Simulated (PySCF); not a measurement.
# Ways to converge the SCF of Hg, part 3 of 4

PySCF 2.14.0; each run moves one setting of the base script, with the edits that it forces.

## Step 5: DIIS space 4

Run 3 changes DIIS space: default → 4.

Input file input.py:

```python
from pyscf import gto, scf, mcscf

mol = gto.M(
    atom='Hg 0 0 0',
    basis='jorge-tzp-dkh',
    charge=0,
    spin=0,
    verbose=4,
)
mf = scf.RHF(mol)
mf = mf.sfx2c1e()
mf.diis_space = 4
mf.kernel()
mc = mcscf.CASCI(mf, 4, 6)
mc.kernel()
mc.analyze()
mf.dip_moment()
print('orbital energies (hartree):', mf.mo_energy[..., max(0, mol.nelec[1]-3):mol.nelec[0]+3].round(4))
```

Command:

```console
$ python input.py
```

The program printed:

```text
[lines on the frontier levels of each cycle are left out]
[... 26 set-up lines left out, the same as in an earlier log ...]
diis_space = 4
[... 12 set-up lines left out, the same as in an earlier log ...]
init E= -19591.0592048916
cycle= 1 E= -19601.1855071862  delta_E= -10.1  |g|= 1.11  |ddm|= 0.768
cycle= 2 E= -19601.2024089223  delta_E= -0.0169  |g|= 0.812  |ddm|= 1.29
cycle= 3 E= -19601.2281685004  delta_E= -0.0258  |g|= 0.0315  |ddm|= 0.425
cycle= 4 E= -19601.2282954564  delta_E= -0.000127  |g|= 0.00414  |ddm|= 0.0995
cycle= 5 E= -19601.2283066045  delta_E= -1.11e-05  |g|= 0.00138  |ddm|= 0.032
cycle= 6 E= -19601.2283072134  delta_E= -6.09e-07  |g|= 7.69e-05  |ddm|= 0.00951
cycle= 7 E= -19601.2283072147  delta_E= -1.26e-09  |g|= 6.55e-06  |ddm|= 0.000354
cycle= 8 E= -19601.2283072147  delta_E= -3.64e-12  |g|= 4.12e-07  |ddm|= 2.72e-05
Extra cycle  E= -19601.2283072147  delta_E= -1.09e-11  |g|= 1.96e-07  |ddm|= 1.11e-06
converged SCF energy = -19601.2283072147

******** <class 'pyscf.mcscf.casci.CASCI'> ********
CAS (3e+3e, 4o), ncore = 37, nvir = 41
natorb = False
canonicalization = True
sorting_mo_energy = False
******** <class 'pyscf.fci.direct_spin1.FCISolver'> ********
max. cycles = 200
conv_tol = 1e-08
davidson only = False
linear dependence = 1e-12
level shift = 0.001
max iter space = 12
nroots = 1
pspace_size = 400
spin = None
Density matrix diagonal elements [1.99997852 1.99997851 1.99643931 0.00360366]
CASCI converged
CASCI E = -19601.2294252478  E(CI) = -10.0678409778811  S^2 = 0.0000000
Natural occ [1.99997852 1.99997851 1.99647789 0.00356508]
Natural orbital (expansion on meta-Lowdin AOs) in CAS space
               #1        #2        #3        #4
0 Hg 1s          0.00000  -0.00000   0.00000   0.00000
0 Hg 2s          0.00000  -0.00000   0.00004   0.00003
0 Hg 3s          0.00000  -0.00000   0.00026   0.00019
0 Hg 4s          0.00000  -0.00000   0.00215   0.00174
0 Hg 5s         -0.00001   0.00001  -0.01183  -0.01032
0 Hg 6s         -0.00044   0.00081  -0.99496  -0.09467
0 Hg 7s          0.00005  -0.00009   0.08231  -0.69080
0 Hg 8s         -0.00002   0.00003  -0.01570   0.43319
0 Hg 9s          0.00003  -0.00006   0.05369  -0.57102
0 Hg 2px        -0.00000  -0.00000   0.00000  -0.00000
0 Hg 2py        -0.00000  -0.00000  -0.00000   0.00000
0 Hg 2pz         0.00000  -0.00000  -0.00000   0.00000
0 Hg 3px        -0.00000  -0.00000  -0.00000   0.00000
0 Hg 3py         0.00000  -0.00000   0.00000   0.00000
0 Hg 3pz        -0.00000   0.00000  -0.00000  -0.00000
0 Hg 4px         0.00000   0.00000   0.00000   0.00000
0 Hg 4py        -0.00000  -0.00000  -0.00000   0.00000
0 Hg 4pz         0.00000   0.00000   0.00000   0.00000
0 Hg 5px         0.00000  -0.00000  -0.00000  -0.00000
0 Hg 5py        -0.00000  -0.00000   0.00000  -0.00000
0 Hg 5pz        -0.00000  -0.00000  -0.00000  -0.00000
0 Hg 6px         0.00000  -0.00000  -0.00000  -0.00000
0 Hg 6py        -0.00000   0.00000  -0.00000  -0.00000
0 Hg 6pz         0.00000  -0.00000   0.00000   0.00000
0 Hg 7px        -0.00000  -0.00000  -0.00000  -0.00000
0 Hg 7py         0.00000   0.00000  -0.00000  -0.00000
0 Hg 7pz         0.00000  -0.00000   0.00000   0.00000
0 Hg 3dxy       -0.00037  -0.00035  -0.00000   0.00000
0 Hg 3dyz       -0.00058  -0.00008   0.00000  -0.00000
0 Hg 3dz^2       0.00033  -0.00031  -0.00000   0.00000
0 Hg 3dxz       -0.00024   0.00008   0.00000  -0.00000
0 Hg 3dx2-y2     0.00008  -0.00065  -0.00000   0.00000
0 Hg 4dxy       -0.00107  -0.00101  -0.00000   0.00000
0 Hg 4dyz       -0.00166  -0.00022   0.00000  -0.00000
0 Hg 4dz^2       0.00096  -0.00090  -0.00000   0.00000
0 Hg 4dxz       -0.00068   0.00022   0.00000  -0.00000
0 Hg 4dx2-y2     0.00024  -0.00185  -0.00000   0.00000
0 Hg 5dxy        0.46307   0.43897   0.00015  -0.00001
0 Hg 5dyz        0.71894   0.09421  -0.00025   0.00001
0 Hg 5dz^2      -0.41430   0.38799   0.00050  -0.00002
0 Hg 5dxz        0.29357  -0.09420  -0.00021   0.00001
0 Hg 5dx2-y2    -0.10335   0.79927   0.00070  -0.00003
0 Hg 6dxy        0.00601   0.00570   0.00000  -0.00000
0 Hg 6dyz        0.00933   0.00122  -0.00000   0.00000
0 Hg 6dz^2      -0.00538   0.00503   0.00001  -0.00000
0 Hg 6dxz        0.00381  -0.00122  -0.00000   0.00000
0 Hg 6dx2-y2    -0.00134   0.01037   0.00001  -0.00000
0 Hg 7dxy       -0.00129  -0.00123  -0.00000   0.00000
0 Hg 7dyz       -0.00201  -0.00026   0.00000  -0.00000
0 Hg 7dz^2       0.00116  -0.00108  -0.00000   0.00000
0 Hg 7dxz       -0.00082   0.00026   0.00000  -0.00000
0 Hg 7dx2-y2     0.00029  -0.00223  -0.00000   0.00000
0 Hg 4f-3       -0.00000   0.00000   0.00000   0.00000
0 Hg 4f-2       -0.00000  -0.00000   0.00000   0.00000
0 Hg 4f-1        0.00000   0.00000   0.00000   0.00000
0 Hg 4f+0        0.00000   0.00000   0.00000   0.00000
0 Hg 4f+1        0.00000   0.00000   0.00000   0.00000
0 Hg 4f+2       -0.00000   0.00000  -0.00000  -0.00000
0 Hg 4f+3       -0.00000   0.00000  -0.00000  -0.00000
0 Hg 5f-3       -0.00000   0.00000   0.00000   0.00000
0 Hg 5f-2        0.00000  -0.00000  -0.00000  -0.00000
0 Hg 5f-1        0.00000  -0.00000   0.00000   0.00000
0 Hg 5f+0       -0.00000   0.00000  -0.00000  -0.00000
0 Hg 5f+1        0.00000  -0.00000   0.00000   0.00000
0 Hg 5f+2        0.00000  -0.00000  -0.00000  -0.00000
0 Hg 5f+3       -0.00000   0.00000  -0.00000  -0.00000
0 Hg 6f-3        0.00000  -0.00000   0.00000   0.00000
0 Hg 6f-2       -0.00000   0.00000  -0.00000  -0.00000
0 Hg 6f-1       -0.00000   0.00000   0.00000   0.00000
0 Hg 6f+0        0.00000  -0.00000  -0.00000  -0.00000
0 Hg 6f+1        0.00000   0.00000   0.00000   0.00000
0 Hg 6f+2        0.00000  -0.00000  -0.00000  -0.00000
0 Hg 6f+3        0.00000  -0.00000  -0.00000  -0.00000
0 Hg 5g-4       -0.00000   0.00000  -0.00000  -0.00000
0 Hg 5g-3        0.00000  -0.00000  -0.00000  -0.00000
0 Hg 5g-2       -0.00000   0.00000   0.00000   0.00000
0 Hg 5g-1        0.00000  -0.00000  -0.00000  -0.00000
0 Hg 5g+0        0.00000   0.00000   0.00000   0.00000
0 Hg 5g+1        0.00000  -0.00000  -0.00000  -0.00000
0 Hg 5g+2       -0.00000  -0.00000  -0.00000  -0.00000
0 Hg 5g+3       -0.00000  -0.00000   0.00000   0.00000
0 Hg 5g+4       -0.00000  -0.00000   0.00000   0.00000
<mo_coeff-mcscf|mo_coeff-hf>  1      1        1.00000000
<mo_coeff-mcscf|mo_coeff-hf>  2      2        1.00000000
<mo_coeff-mcscf|mo_coeff-hf>  3      3       -0.54724681
<mo_coeff-mcscf|mo_coeff-hf>  3      4       -0.45835439
<mo_coeff-mcscf|mo_coeff-hf>  3      5        0.70030863
<mo_coeff-mcscf|mo_coeff-hf>  4      4        0.85484851
<mo_coeff-mcscf|mo_coeff-hf>  4      5        0.51586399
<mo_coeff-mcscf|mo_coeff-hf>  5      3        0.83510631
<mo_coeff-mcscf|mo_coeff-hf>  5      5        0.49340872
<mo_coeff-mcscf|mo_coeff-hf>  6      6        1.00000000
<mo_coeff-mcscf|mo_coeff-hf>  7      7       -0.43139085
<mo_coeff-mcscf|mo_coeff-hf>  7      9        0.89852922
<mo_coeff-mcscf|mo_coeff-hf>  8      8        0.95033191
<mo_coeff-mcscf|mo_coeff-hf>  9      7        0.87008808
<mo_coeff-mcscf|mo_coeff-hf>  10     11       0.73537530
<mo_coeff-mcscf|mo_coeff-hf>  10     12       0.45182484
<mo_coeff-mcscf|mo_coeff-hf>  11     10       0.73002108
<mo_coeff-mcscf|mo_coeff-hf>  11     14       0.47572296
<mo_coeff-mcscf|mo_coeff-hf>  12     11      -0.62476904
<mo_coeff-mcscf|mo_coeff-hf>  12     12       0.65485607
<mo_coeff-mcscf|mo_coeff-hf>  12     13       0.40130136
<mo_coeff-mcscf|mo_coeff-hf>  13     10      -0.57752347
<mo_coeff-mcscf|mo_coeff-hf>  13     14       0.81261753
<mo_coeff-mcscf|mo_coeff-hf>  14     12      -0.57254955
<mo_coeff-mcscf|mo_coeff-hf>  14     13       0.79396046
<mo_coeff-mcscf|mo_coeff-hf>  15     15       1.00000000
<mo_coeff-mcscf|mo_coeff-hf>  16     16      -0.43137703
<mo_coeff-mcscf|mo_coeff-hf>  16     17       0.62321462
<mo_coeff-mcscf|mo_coeff-hf>  16     18       0.65231694
<mo_coeff-mcscf|mo_coeff-hf>  17     16       0.80102550
<mo_coeff-mcscf|mo_coeff-hf>  17     18       0.59474791
<mo_coeff-mcscf|mo_coeff-hf>  18     16       0.41505662
<mo_coeff-mcscf|mo_coeff-hf>  18     17       0.77908309
<mo_coeff-mcscf|mo_coeff-hf>  18     18      -0.46984841
<mo_coeff-mcscf|mo_coeff-hf>  19     20       0.79690754
<mo_coeff-mcscf|mo_coeff-hf>  20     20       0.48817418
<mo_coeff-mcscf|mo_coeff-hf>  20     23       0.82334899
<mo_coeff-mcscf|mo_coeff-hf>  21     21      -0.52930918
<mo_coeff-mcscf|mo_coeff-hf>  21     22       0.77359928
<mo_coeff-mcscf|mo_coeff-hf>  22     19       0.65388970
<mo_coeff-mcscf|mo_coeff-hf>  22     23       0.45936093
<mo_coeff-mcscf|mo_coeff-hf>  23     19       0.52167398
<mo_coeff-mcscf|mo_coeff-hf>  23     21       0.75901266
<mo_coeff-mcscf|mo_coeff-hf>  24     24       1.00000000
<mo_coeff-mcscf|mo_coeff-hf>  25     26       0.79639390
<mo_coeff-mcscf|mo_coeff-hf>  26     28       0.78924203
<mo_coeff-mcscf|mo_coeff-hf>  27     27       0.53104946
<mo_coeff-mcscf|mo_coeff-hf>  27     28      -0.42512141
<mo_coeff-mcscf|mo_coeff-hf>  27     29       0.54495775
<mo_coeff-mcscf|mo_coeff-hf>  28     25       0.78303603
<mo_coeff-mcscf|mo_coeff-hf>  28     30      -0.48150582
<mo_coeff-mcscf|mo_coeff-hf>  29     26      -0.41330996
<mo_coeff-mcscf|mo_coeff-hf>  29     27      -0.46395588
<mo_coeff-mcscf|mo_coeff-hf>  29     29       0.62385627
<mo_coeff-mcscf|mo_coeff-hf>  30     31       0.90471625
<mo_coeff-mcscf|mo_coeff-hf>  31     25       0.52040467
<mo_coeff-mcscf|mo_coeff-hf>  31     27       0.44119999
<mo_coeff-mcscf|mo_coeff-hf>  31     30       0.59591937
<mo_coeff-mcscf|mo_coeff-hf>  32     32       0.56417535
<mo_coeff-mcscf|mo_coeff-hf>  32     34       0.77467554
<mo_coeff-mcscf|mo_coeff-hf>  33     32       0.80381070
<mo_coeff-mcscf|mo_coeff-hf>  33     33       0.40440337
<mo_coeff-mcscf|mo_coeff-hf>  33     34      -0.43628693
<mo_coeff-mcscf|mo_coeff-hf>  34     33       0.86883481
[... 34 lines left out ...]
<mo_coeff-mcscf|mo_coeff-hf>  54     57       0.69557016
<mo_coeff-mcscf|mo_coeff-hf>  55     53       0.73745058
<mo_coeff-mcscf|mo_coeff-hf>  55     57       0.45562916
<mo_coeff-mcscf|mo_coeff-hf>  56     51       0.75455394
<mo_coeff-mcscf|mo_coeff-hf>  56     52      -0.53805822
<mo_coeff-mcscf|mo_coeff-hf>  57     56       0.88257846
<mo_coeff-mcscf|mo_coeff-hf>  58     60       0.96658355
<mo_coeff-mcscf|mo_coeff-hf>  59     58       0.40613698
<mo_coeff-mcscf|mo_coeff-hf>  59     59       0.89092831
<mo_coeff-mcscf|mo_coeff-hf>  60     58       0.88480150
<mo_coeff-mcscf|mo_coeff-hf>  60     59      -0.43898695
<mo_coeff-mcscf|mo_coeff-hf>  61     65      -0.43650858
<mo_coeff-mcscf|mo_coeff-hf>  61     66       0.56412736
<mo_coeff-mcscf|mo_coeff-hf>  61     69      -0.47277071
<mo_coeff-mcscf|mo_coeff-hf>  62     61       0.55001698
<mo_coeff-mcscf|mo_coeff-hf>  62     65       0.55984172
<mo_coeff-mcscf|mo_coeff-hf>  63     61       0.64257854
<mo_coeff-mcscf|mo_coeff-hf>  63     66      -0.49688751
<mo_coeff-mcscf|mo_coeff-hf>  64     65      -0.40659388
<mo_coeff-mcscf|mo_coeff-hf>  64     69       0.81446598
<mo_coeff-mcscf|mo_coeff-hf>  65     67      -0.55143438
<mo_coeff-mcscf|mo_coeff-hf>  65     68       0.61935605
<mo_coeff-mcscf|mo_coeff-hf>  66     65      -0.43985778
<mo_coeff-mcscf|mo_coeff-hf>  66     66      -0.49018393
<mo_coeff-mcscf|mo_coeff-hf>  66     68       0.54249763
<mo_coeff-mcscf|mo_coeff-hf>  67     64       0.89118514
<mo_coeff-mcscf|mo_coeff-hf>  68     62       0.69966109
<mo_coeff-mcscf|mo_coeff-hf>  68     67       0.56072696
<mo_coeff-mcscf|mo_coeff-hf>  69     63       0.75083507
<mo_coeff-mcscf|mo_coeff-hf>  69     68       0.42612675
<mo_coeff-mcscf|mo_coeff-hf>  70     71       0.67602618
<mo_coeff-mcscf|mo_coeff-hf>  70     72      -0.56166632
<mo_coeff-mcscf|mo_coeff-hf>  71     73       0.49760561
<mo_coeff-mcscf|mo_coeff-hf>  71     74       0.46255742
<mo_coeff-mcscf|mo_coeff-hf>  71     76       0.58391737
<mo_coeff-mcscf|mo_coeff-hf>  72     72       0.65303418
<mo_coeff-mcscf|mo_coeff-hf>  72     75       0.56788904
<mo_coeff-mcscf|mo_coeff-hf>  73     70       0.93772438
<mo_coeff-mcscf|mo_coeff-hf>  74     71      -0.43134513
<mo_coeff-mcscf|mo_coeff-hf>  74     74       0.50870547
<mo_coeff-mcscf|mo_coeff-hf>  74     75       0.47307975
<mo_coeff-mcscf|mo_coeff-hf>  75     74       0.64399117
<mo_coeff-mcscf|mo_coeff-hf>  75     75      -0.50976111
<mo_coeff-mcscf|mo_coeff-hf>  76     73      -0.55189005
<mo_coeff-mcscf|mo_coeff-hf>  76     76       0.70926760
<mo_coeff-mcscf|mo_coeff-hf>  77     81       0.88757230
<mo_coeff-mcscf|mo_coeff-hf>  78     77       0.57495693
<mo_coeff-mcscf|mo_coeff-hf>  78     78       0.59544460
<mo_coeff-mcscf|mo_coeff-hf>  78     79       0.41037865
<mo_coeff-mcscf|mo_coeff-hf>  79     78      -0.63676736
<mo_coeff-mcscf|mo_coeff-hf>  79     79       0.74556918
<mo_coeff-mcscf|mo_coeff-hf>  80     77       0.79184734
<mo_coeff-mcscf|mo_coeff-hf>  80     79      -0.47985434
<mo_coeff-mcscf|mo_coeff-hf>  81     80       0.84118937
<mo_coeff-mcscf|mo_coeff-hf>  81     81       0.43135311
<mo_coeff-mcscf|mo_coeff-hf>  82     82       1.00000000
** Largest CI components **
  [alpha occ-orbitals] [beta occ-orbitals]            CI coefficient
  [0 1 2]              [0 1 2]                         0.999088177221
 ** Mulliken pop on meta-lowdin orthogonal AOs  **
 ** Mulliken pop  **
pop of  0 Hg 1s           1.99999
pop of  0 Hg 2s           1.99979
pop of  0 Hg 3s           1.99999
pop of  0 Hg 4s           1.99962
pop of  0 Hg 5s           1.99934
pop of  0 Hg 6s           1.97680
pop of  0 Hg 7s           0.01537
pop of  0 Hg 8s           0.00142
pop of  0 Hg 9s           0.00773
pop of  0 Hg 2px          2.00000
pop of  0 Hg 2py          2.00000
pop of  0 Hg 2pz          2.00000
pop of  0 Hg 3px          1.99999
pop of  0 Hg 3py          1.99999
pop of  0 Hg 3pz          1.99999
pop of  0 Hg 4px          1.99987
pop of  0 Hg 4py          1.99987
pop of  0 Hg 4pz          1.99987
pop of  0 Hg 5px          1.99930
pop of  0 Hg 5py          1.99930
pop of  0 Hg 5pz          1.99930
pop of  0 Hg 6px          0.00007
pop of  0 Hg 6py          0.00007
pop of  0 Hg 6pz          0.00007
pop of  0 Hg 7px          0.00077
pop of  0 Hg 7py          0.00077
pop of  0 Hg 7pz          0.00077
pop of  0 Hg 3dxy         2.00000
pop of  0 Hg 3dyz         2.00000
pop of  0 Hg 3dz^2        2.00000
pop of  0 Hg 3dxz         2.00000
pop of  0 Hg 3dx2-y2      2.00000
pop of  0 Hg 4dxy         1.99999
pop of  0 Hg 4dyz         1.99999
pop of  0 Hg 4dz^2        1.99999
pop of  0 Hg 4dxz         1.99999
pop of  0 Hg 4dx2-y2      1.99999
pop of  0 Hg 5dxy         1.99964
pop of  0 Hg 5dyz         1.99964
pop of  0 Hg 5dz^2        1.99964
pop of  0 Hg 5dxz         1.99965
pop of  0 Hg 5dx2-y2      1.99963
pop of  0 Hg 6dxy         0.00035
pop of  0 Hg 6dyz         0.00035
pop of  0 Hg 6dz^2        0.00035
pop of  0 Hg 6dxz         0.00035
pop of  0 Hg 6dx2-y2      0.00035
pop of  0 Hg 7dxy         0.00002
pop of  0 Hg 7dyz         0.00002
pop of  0 Hg 7dz^2        0.00002
pop of  0 Hg 7dxz         0.00002
pop of  0 Hg 7dx2-y2      0.00002
pop of  0 Hg 4f-3         1.99978
pop of  0 Hg 4f-2         1.99978
pop of  0 Hg 4f-1         1.99978
pop of  0 Hg 4f+0         1.99978
pop of  0 Hg 4f+1         1.99978
pop of  0 Hg 4f+2         1.99978
pop of  0 Hg 4f+3         1.99978
pop of  0 Hg 5f-3         0.00002
pop of  0 Hg 5f-2         0.00002
pop of  0 Hg 5f-1         0.00002
pop of  0 Hg 5f+0         0.00002
pop of  0 Hg 5f+1         0.00002
pop of  0 Hg 5f+2         0.00002
pop of  0 Hg 5f+3         0.00002
pop of  0 Hg 6f-3         0.00020
pop of  0 Hg 6f-2         0.00020
pop of  0 Hg 6f-1         0.00020
pop of  0 Hg 6f+0         0.00020
pop of  0 Hg 6f+1         0.00020
pop of  0 Hg 6f+2         0.00020
pop of  0 Hg 6f+3         0.00020
pop of  0 Hg 5g-4         0.00000
pop of  0 Hg 5g-3         0.00000
pop of  0 Hg 5g-2         0.00000
pop of  0 Hg 5g-1         0.00000
pop of  0 Hg 5g+0         0.00000
pop of  0 Hg 5g+1         0.00000
pop of  0 Hg 5g+2         0.00000
pop of  0 Hg 5g+3         0.00000
pop of  0 Hg 5g+4         0.00000
 ** Mulliken atomic charges  **
charge of    0Hg =      0.00000
Mulliken spin population analysis on meta-Lowdin AOs:
 ** Mulliken pop on meta-lowdin orthogonal AOs  **
 ** Mulliken pop  **
pop of  0 Hg 1s          -0.00000
pop of  0 Hg 2s          -0.00000
pop of  0 Hg 3s          -0.00000
pop of  0 Hg 4s           0.00000
pop of  0 Hg 5s           0.00000
pop of  0 Hg 6s          -0.00000
pop of  0 Hg 7s           0.00000
pop of  0 Hg 8s           0.00000
pop of  0 Hg 9s           0.00000
pop of  0 Hg 2px         -0.00000
pop of  0 Hg 2py         -0.00000
pop of  0 Hg 2pz         -0.00000
pop of  0 Hg 3px          0.00000
pop of  0 Hg 3py          0.00000
pop of  0 Hg 3pz          0.00000
pop of  0 Hg 4px         -0.00000
pop of  0 Hg 4py         -0.00000
pop of  0 Hg 4pz          0.00000
pop of  0 Hg 5px         -0.00000
pop of  0 Hg 5py          0.00000
pop of  0 Hg 5pz          0.00000
pop of  0 Hg 6px         -0.00000
pop of  0 Hg 6py          0.00000
pop of  0 Hg 6pz         -0.00000
pop of  0 Hg 7px          0.00000
pop of  0 Hg 7py         -0.00000
pop of  0 Hg 7pz         -0.00000
pop of  0 Hg 3dxy        -0.00000
pop of  0 Hg 3dyz         0.00000
pop of  0 Hg 3dz^2       -0.00000
pop of  0 Hg 3dxz        -0.00000
pop of  0 Hg 3dx2-y2     -0.00000
pop of  0 Hg 4dxy         0.00000
pop of  0 Hg 4dyz        -0.00000
pop of  0 Hg 4dz^2       -0.00000
pop of  0 Hg 4dxz         0.00000
pop of  0 Hg 4dx2-y2     -0.00000
pop of  0 Hg 5dxy         0.00000
pop of  0 Hg 5dyz        -0.00000
pop of  0 Hg 5dz^2        0.00000
pop of  0 Hg 5dxz         0.00000
pop of  0 Hg 5dx2-y2      0.00000
pop of  0 Hg 6dxy        -0.00000
pop of  0 Hg 6dyz        -0.00000
pop of  0 Hg 6dz^2        0.00000
pop of  0 Hg 6dxz         0.00000
pop of  0 Hg 6dx2-y2     -0.00000
pop of  0 Hg 7dxy        -0.00000
pop of  0 Hg 7dyz        -0.00000
pop of  0 Hg 7dz^2       -0.00000
pop of  0 Hg 7dxz        -0.00000
pop of  0 Hg 7dx2-y2     -0.00000
pop of  0 Hg 4f-3         0.00000
pop of  0 Hg 4f-2        -0.00000
pop of  0 Hg 4f-1        -0.00000
pop of  0 Hg 4f+0         0.00000
pop of  0 Hg 4f+1         0.00000
pop of  0 Hg 4f+2         0.00000
pop of  0 Hg 4f+3        -0.00000
pop of  0 Hg 5f-3        -0.00000
pop of  0 Hg 5f-2         0.00000
pop of  0 Hg 5f-1        -0.00000
pop of  0 Hg 5f+0         0.00000
pop of  0 Hg 5f+1         0.00000
pop of  0 Hg 5f+2        -0.00000
pop of  0 Hg 5f+3        -0.00000
pop of  0 Hg 6f-3         0.00000
pop of  0 Hg 6f-2        -0.00000
pop of  0 Hg 6f-1        -0.00000
pop of  0 Hg 6f+0        -0.00000
pop of  0 Hg 6f+1        -0.00000
pop of  0 Hg 6f+2         0.00000
pop of  0 Hg 6f+3         0.00000
pop of  0 Hg 5g-4         0.00000
pop of  0 Hg 5g-3        -0.00000
pop of  0 Hg 5g-2         0.00000
pop of  0 Hg 5g-1         0.00000
pop of  0 Hg 5g+0         0.00000
pop of  0 Hg 5g+1        -0.00000
pop of  0 Hg 5g+2         0.00000
pop of  0 Hg 5g+3         0.00000
pop of  0 Hg 5g+4        -0.00000
 ** Mulliken atomic charges  **
charge of    0Hg =     80.00000
spop of 0 Hg 1s        -0.00000
spop of 0 Hg 2s        -0.00000
spop of 0 Hg 3s        -0.00000
spop of 0 Hg 4s         0.00000
spop of 0 Hg 5s         0.00000
spop of 0 Hg 6s        -0.00000
spop of 0 Hg 7s         0.00000
spop of 0 Hg 8s         0.00000
spop of 0 Hg 9s         0.00000
spop of 0 Hg 2px       -0.00000
spop of 0 Hg 2py       -0.00000
spop of 0 Hg 2pz       -0.00000
spop of 0 Hg 3px        0.00000
spop of 0 Hg 3py        0.00000
spop of 0 Hg 3pz        0.00000
spop of 0 Hg 4px       -0.00000
spop of 0 Hg 4py       -0.00000
spop of 0 Hg 4pz        0.00000
spop of 0 Hg 5px       -0.00000
spop of 0 Hg 5py        0.00000
spop of 0 Hg 5pz        0.00000
spop of 0 Hg 6px       -0.00000
spop of 0 Hg 6py        0.00000
spop of 0 Hg 6pz       -0.00000
spop of 0 Hg 7px        0.00000
spop of 0 Hg 7py       -0.00000
spop of 0 Hg 7pz       -0.00000
spop of 0 Hg 3dxy      -0.00000
spop of 0 Hg 3dyz       0.00000
spop of 0 Hg 3dz^2     -0.00000
spop of 0 Hg 3dxz      -0.00000
spop of 0 Hg 3dx2-y2   -0.00000
spop of 0 Hg 4dxy       0.00000
spop of 0 Hg 4dyz      -0.00000
spop of 0 Hg 4dz^2     -0.00000
spop of 0 Hg 4dxz       0.00000
spop of 0 Hg 4dx2-y2   -0.00000
spop of 0 Hg 5dxy       0.00000
spop of 0 Hg 5dyz      -0.00000
spop of 0 Hg 5dz^2      0.00000
spop of 0 Hg 5dxz       0.00000
spop of 0 Hg 5dx2-y2    0.00000
spop of 0 Hg 6dxy      -0.00000
spop of 0 Hg 6dyz      -0.00000
spop of 0 Hg 6dz^2      0.00000
spop of 0 Hg 6dxz       0.00000
spop of 0 Hg 6dx2-y2   -0.00000
spop of 0 Hg 7dxy      -0.00000
spop of 0 Hg 7dyz      -0.00000
spop of 0 Hg 7dz^2     -0.00000
spop of 0 Hg 7dxz      -0.00000
spop of 0 Hg 7dx2-y2   -0.00000
spop of 0 Hg 4f-3       0.00000
spop of 0 Hg 4f-2      -0.00000
spop of 0 Hg 4f-1      -0.00000
spop of 0 Hg 4f+0       0.00000
spop of 0 Hg 4f+1       0.00000
spop of 0 Hg 4f+2       0.00000
spop of 0 Hg 4f+3      -0.00000
spop of 0 Hg 5f-3      -0.00000
spop of 0 Hg 5f-2       0.00000
spop of 0 Hg 5f-1      -0.00000
spop of 0 Hg 5f+0       0.00000
spop of 0 Hg 5f+1       0.00000
spop of 0 Hg 5f+2      -0.00000
spop of 0 Hg 5f+3      -0.00000
spop of 0 Hg 6f-3       0.00000
spop of 0 Hg 6f-2      -0.00000
spop of 0 Hg 6f-1      -0.00000
spop of 0 Hg 6f+0      -0.00000
spop of 0 Hg 6f+1      -0.00000
spop of 0 Hg 6f+2       0.00000
spop of 0 Hg 6f+3       0.00000
spop of 0 Hg 5g-4       0.00000
spop of 0 Hg 5g-3      -0.00000
spop of 0 Hg 5g-2       0.00000
spop of 0 Hg 5g-1       0.00000
spop of 0 Hg 5g+0       0.00000
spop of 0 Hg 5g+1      -0.00000
spop of 0 Hg 5g+2       0.00000
spop of 0 Hg 5g+3       0.00000
spop of 0 Hg 5g+4      -0.00000
Mulliken atomic spins:
spin of  0Hg =      0.00000
Dipole moment(X, Y, Z, Debye):  0.00000, -0.00000,  0.00000
orbital energies (hartree): [-0.6157 -0.6157 -0.2972  0.1737  0.2283  0.2283]
```

Wall time 3 s (1 thread, shared host).

Result: E(SCF) = -19601.228307 Eh (no change), 8 cycles, E(CAS) − E(SCF) = -0.00112 Eh.

Natural occupations of the active orbitals: 2.00, 2.00, 2.00, 0.00. All lie within 0.1 of a whole number.

(Continued in part 4 of 4.)
